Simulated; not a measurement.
**PaTe (zincblende): a single-point run**

Wanted: a converged single-point run for PaTe (zincblende), and a check of what comes out. The structure is shown as the input types it.

Program: an electronic-structure code. Level of theory: DFT PBEsol, scalar-relativistic, plane waves, PAW. These are calculated values, not measurements.

1 further run of the same task is left out (set aside as unsound or not needed).

**1. The system as given**

It takes space group F-43m (No. 216, cubic). Conventional cell: a = 6.867 Å, b = 6.867 Å, c = 6.867 Å, α = 90.00°, β = 90.00°, γ = 90.00°. Around Pa (site symmetry -43m) lie 4 Te at 2.97 Å. Around Te (site symmetry -43m) lie 4 Pa at 2.97 Å.

Coordinates:

```xyz
2
Lattice="0.0000 3.4335 3.4335 3.4335 0.0000 3.4335 3.4335 3.4335 0.0000" Properties=species:S:1:pos:R:3 pbc="T T T"
Pa    0.0000    0.0000    0.0000
Te    1.7167    1.7167    1.7167
```

**2. Running it**

File input.yaml:

```yaml
crystal:
  lattice:
    - [0.0, 3.4334760493, 3.4334760493]
    - [3.4334760493, 0.0, 3.4334760493]
    - [3.4334760493, 3.4334760493, 0.0]
  atoms:
    - { symbol: Pa, position: [0.0, 0.0, 0.0], spin: 2.0 }
    - { symbol: Te, position: [0.25, 0.25, 0.25] }
basis:
  ecutwfc: 420
  ecutrho_ratio: 4
kpoints:
  mp_grid: { grid: [8, 8, 8] }
hamiltonian:
  xc: pbesol
scf:
  occupations: { method: gaussian, width: 0.05 }
  max_iter: 3
output:
  forces: true
  stress: true
magnetization:
  spin_polarized: true
```

On the command line:

```sh
$ dft run input.yaml --threads 4 --pin off --max-ram 4096MiB --backend cpu --events-out ev --progress --plain --runs-dir out
```

Output:

```text
Warning: RAYON_NUM_THREADS=4 ignored (pool sized by the plan → 4); use --threads N
band count auto-derived: 24 (N_el = 29.0; filled up to band 15; 20 by the electrons, moments and atoms)
Engine: dft, aarch64-unknown-linux-gnu
Pseudopotentials: kind: paw
Pseudopotential: Pa, paw, valence charge 13, recommended cutoff 420 eV (normal), Pa.paw
Pseudopotential: Te, paw, valence charge 16, recommended cutoff 420 eV (normal), Te.paw
Functional definition: PBEsol
  exchange = pbesol_x
  correlation = pbesol_c
Crystal: 2 atoms, lattice volume = 80.953 Å³
Basis set: ecut = 420 eV, 1591 PW (Γ), exchange–correlation on 72×72×72 points (8 copies of the dense FFT grid, shifted against one another)
Bands: 24, of which v1, the nominal top of the filled ones, is band 15 counted from 1 (14 counted from 0)
Symmetry: 24 space group operations
Space group: F-43m (ITA 216), of the structure as read, at distance tolerance 4.3e-5 Å
Magnetic group: BNS 216.74 (UNI 1576), of the structure as read, at distance tolerance 4.3e-5 Å
k-points: 29 of 512 (time reversal used)
Non-local potential: Pa, projectors of the file, l = 0: 3, l = 1: 2, l = 2: 2, l = 3: 3
Non-local potential: Te, projectors of the file, l = 0: 2, l = 1: 2, l = 2: 2, l = 3: 2
PAW form: soft (Blöchl's): semilocal exchange-correlation on the pseudo side does not see the compensation charge
PAW frozen core: Pa, regenerated for the run's functional, and the local potential with it (the file was generated under x = pbe(κ = 0.804, μ = 0.2195149727645171), c = pbe(β = 0.06672455060314922))
PAW frozen core: Te, regenerated for the run's functional, and the local potential with it (the file was generated under x = pbe(κ = 0.804, μ = 0.2195149727645171), c = pbe(β = 0.06672455060314922))
PAW one-centre angular grid: Pa, 590 points (default); XC on 64 Gauss nodes
PAW one-centre angular grid: Te, 590 points (default); XC on 64 Gauss nodes
Initial density: superposition of atomic densities (chi_scale 0.1, normalization cell)
Starting moments: Σ|m| = 2 μB on 1 of 2 sites
Initial wavefunctions: pseudopotential atomic-orbital guess
Functional: x = pbesol(κ = 0.804, μ = 0.12345679012345678), c = pbesol(β = 0.046)
iter 1 solved again at ethr=1.61e-3 eV; its pass at ethr=3.10e-3 eV (dr2=4.68e-1 eV) is discarded
SCF iter   1: F=—  HF=-20367.341792 eV  |F-HF|=—  |Δ(HF+E_count)|=         —  Δρ=1.50e-2 (↑1.50e-2 ↓1.07e-2)  dr2=4.75e-1  dr2_m=3.23e-2  M=1.843 μB ∫|m|=1.862 μB  β_m=0.30  ethr=1.61e-3  ⟨swp⟩=1.0  Hψ=10149  notcnv=0
Mixer restart at iter 1: flushing history
preconditioner: auto → Kerker (q_TF=auto, 2.299 Å⁻¹)  [metal: Δε(μ)=0.002 eV  Ē_g=5.624 eV  σ=0.050 eV  W_gap=0.02  n_scr=14 (ndim 8)  ℏωp=13.7 eV  f_vac=0.001  D(μ)=9.35/eV (n_scr^D=136)]
spin=Collinear: Kerker preconditioning applied to the charge; magnetization (m = ρ↑ − ρ↓) channel mixes plain (no charge-response kernel on spin).
SCF iter   2: F=—  HF=-20367.312011 eV  |F-HF|=—  |Δ(HF+E_count)|=   2.98e-2  Δρ=1.06e-2 (↑1.06e-2 ↓8.31e-3)  dr2=2.85e-1  dr2_m=1.25e-2  M=1.864 μB ∫|m|=1.887 μB  β_m=0.65  ethr=1.61e-3  ⟨swp⟩=1.0  Hψ=3166  notcnv=0
SCF iter   3: F=—  HF=-20367.332469 eV  |F-HF|=—  |Δ(HF+E_count)|=   2.05e-2  Δρ=4.69e-3 (↑4.69e-3 ↓1.57e-3)  dr2=3.76e-2  dr2_m=3.69e-3  M=1.945 μB ∫|m|=1.983 μB  β_m=0.82  ethr=9.84e-4  ⟨swp⟩=1.0  Hψ=3936  notcnv=0
Error: did not converge after 3 iterations: dr2 = 3.76e-2 (threshold 1.00e-7), under the density mixer `msr1`, which `scf.mixing.algorithm: auto` chose by the deck's other keys (type `scf.mixing.algorithm: msr1` to keep it); raise `scf.max_iter`, which need not help a stalled SCF, or adjust the mixing (`scf.mixing`) or, under a smearing, its width (`scf.occupations.width`, in either direction: another width is another result); this SCF holds its density and magnetisation to the symmetry operations that it keeps, and cannot end on a state that breaks one of them: if the state sought breaks one, re-run with `crystal.symmetry.detect: false`, without `crystal.symmetry.time_reversal: true`, on a non-collinear deck whose state breaks time reversal, with `crystal.symmetry.time_reversal: false` beside it (there exact exchange or a DFT+U term alone can polarise the run; a magnetic state wants starting moments), where the deck allows it (that run may end on another state, and need not converge either); the iterations of this SCF solved its open shells (`scf.mixing.spin_hold`): under `scf.lower_state_search: off` none does, but the run then seeks no lower state either and can end higher; this run sums exchange and correlation on more points than the dense box has (`basis.xc_grid`), where a deck that converges on the dense box may not converge: try another level (where the key is left out runs that use forces, runs that use the stress, dielectric runs by a finite field, finite-displacement phonons, runs of phonons.displacement_patterns under a GGA or a meta-GGA, phonons by method: dfpt, dielectric runs by the response, runs on support functions, runs on PAW files under a meta-GGA or a hybrid on one, runs at kind: all_electron or under a hybrid on a GGA, runs under a text's formulas of a gradient, and runs on PAW files that evaluate rPW86 or Becke's exchange or LYP's correlation can take a finer level, which can go by the root key accuracy; a number is taken as typed), or, where it is served, `1`, the dense box, on which forces and the stress change with where the atoms sit on the grid; a lower level also moves a field's Born charges, by the response (dielectric, § Limitations, in the input reference) or by a finite field; under a meta-GGA, try another mixer (`scf.mixing.algorithm: anderson` or `broyden`); mind that the stability of the state on which such a run converges can go unchecked at the default of `scf.lower_state_search`; see `basis.xc_grid`, Limitations — the other mixer that `auto` picks from is left to try (`scf.mixing.algorithm: broyden`); it can need more iterations, either can converge an SCF that the other leaves open, and the two can end on different states; the input reference at `scf.mixing.algorithm` says more, and from which start to try it
```

Run time: 2.3 s. Hardware: 4 threads of Arm Neoverse V2, shared host; peak memory 0.45 GiB.

**3. What went wrong**

After 3 cycles the loop was ended unconverged. The density residual dr2 fell from 0.475 to 0.0376 eV (threshold 1.0e-7) and was still falling. Its numbers are not properties of the system.

In the input, scf.max_iter is 3. The limit on iterations ended the loop before it was done.

What to do: delete scf.max_iter (the default then holds).

**4. Second try**

Other changes include starting moments or positions, output requests.

input.yaml, as its differences from that of step 2:

```diff
@@ -6,3 +6,3 @@
   atoms:
-    - { symbol: Pa, position: [0.0, 0.0, 0.0], spin: 2.0 }
+    - { symbol: Pa, position: [0.0, 0.0, 0.0], spin: 1.47 }
     - { symbol: Te, position: [0.25, 0.25, 0.25] }
@@ -17,3 +17,2 @@
   occupations: { method: gaussian, width: 0.05 }
-  max_iter: 3
 output:
@@ -21,2 +20,4 @@
   stress: true
+  eigenvalues: true
+  populations: true
 magnetization:
```

On the command line:

```sh
$ dft run input.yaml --threads 4 --pin off --max-ram 4096MiB --backend cpu --events-out ev --progress --plain --runs-dir out
```

From the output:

```text
[...]
Basis set: ecut = 420 eV, 1591 PW (Γ), exchange–correlation on 72×72×72 points (8 copies of the dense FFT grid, shifted against one another)
[...]
Magnetic group: BNS 216.74 (UNI 1576), of the structure as read, at distance tolerance 4.3e-5 Å
k-points: 29 of 512 (time reversal used)
[...]
SCF iter   1: F=—  HF=-20367.336206 eV  |F-HF|=—  |Δ(HF+E_count)|=         —  Δρ=1.63e-2 (↑1.63e-2 ↓1.08e-2)  dr2=4.72e-1  dr2_m=4.58e-2  M=1.527 μB ∫|m|=1.537 μB  β_m=0.30  ethr=1.60e-3  ⟨swp⟩=1.0  Hψ=8514  notcnv=0
[...]
preconditioner: auto → Kerker (q_TF=auto, 2.299 Å⁻¹)  [metal: Δε(μ)=0.009 eV  Ē_g=5.556 eV  σ=0.050 eV  W_gap=0.10  n_scr=14 (ndim 8)  ℏωp=13.7 eV  f_vac=0.001  D(μ)=9.42/eV (n_scr^D=136)]
[...]
SCF iter   2: F=—  HF=-20367.303432 eV  |F-HF|=—  |Δ(HF+E_count)|=   3.28e-2  Δρ=1.12e-2 (↑1.12e-2 ↓8.22e-3)  dr2=2.80e-1  dr2_m=1.62e-2  M=1.591 μB ∫|m|=1.604 μB  β_m=0.65  ethr=1.60e-3  ⟨swp⟩=1.5  Hψ=1601  notcnv=0
[...]
SCF iter  11: F=—  HF=-20367.391675 eV  |F-HF|=—  |Δ(HF+E_count)|=   3.33e-8  Δρ=2.71e-6 (↑2.71e-6 ↓1.28e-6)  dr2=1.33e-8  dr2_m=1.23e-9  M=2.129 μB ∫|m|=2.170 μB  β_m=1.00  ethr=2.25e-10  ⟨swp⟩=2.1  Hψ=2281  notcnv=0  defer=59
SCF iter  12: F=-20367.391675 eV  HF=-20367.391675 eV  |F-HF|=2.88e-9  |Δ(HF+E_count)|=   1.99e-8  Δρ=2.18e-6 (↑2.18e-6 ↓5.75e-7)  dr2=5.69e-9  dr2_m=9.73e-10  M=2.129 μB ∫|m|=2.170 μB  ethr=4.59e-11  ⟨swp⟩=6.6  Hψ=5243  notcnv=0
[...]
SCF converged after 12 iterations
Magnetization: 2.1290 μB (15.5645 up, 13.4355 down)
[...]
Free energy (F): -20367.391675 eV
[...]
E sigma→0 (E₀):  -20367.383786 eV
[...]
Fermi energy:    9.633044 eV
[...]
  P = ⅓ Tr σ = -0.0201 GPa (-0.201 kbar)
[...]
```

It took 6.2 s on 4 threads of Arm Neoverse V2, shared host; peak memory 0.5 GiB.

Residuals of both tries. The quantity is the density residual dr2, in eV.

```csv
cycle,first try,second try
1,0.475,0.472
2,0.285,0.28
3,0.0376,0.0407
4,-,0.00845
5,-,5.0e-4
6,-,9.6e-5
7,-,1.9e-5
8,-,2.0e-6
9,-,2.5e-7
10,-,6.5e-8
11,-,1.3e-8
12,-,5.7e-9
```

**5. Outcome**

```
                           quantity                        value
                          first try  not converged, 3 SCF cycles
                              cause  too low a cap on iterations
                         second try     converged, 12 SCF cycles
energy (zero set by the potentials)               -20367.3917 eV
                           pressure                    -0.02 GPa
                    gap on the mesh    none (metal on this mesh)
                    absolute moment                      2.17 μB
                      largest force                   0.000 eV/Å
```

**Reading.** The mended input goes through in 12 SCF cycles.
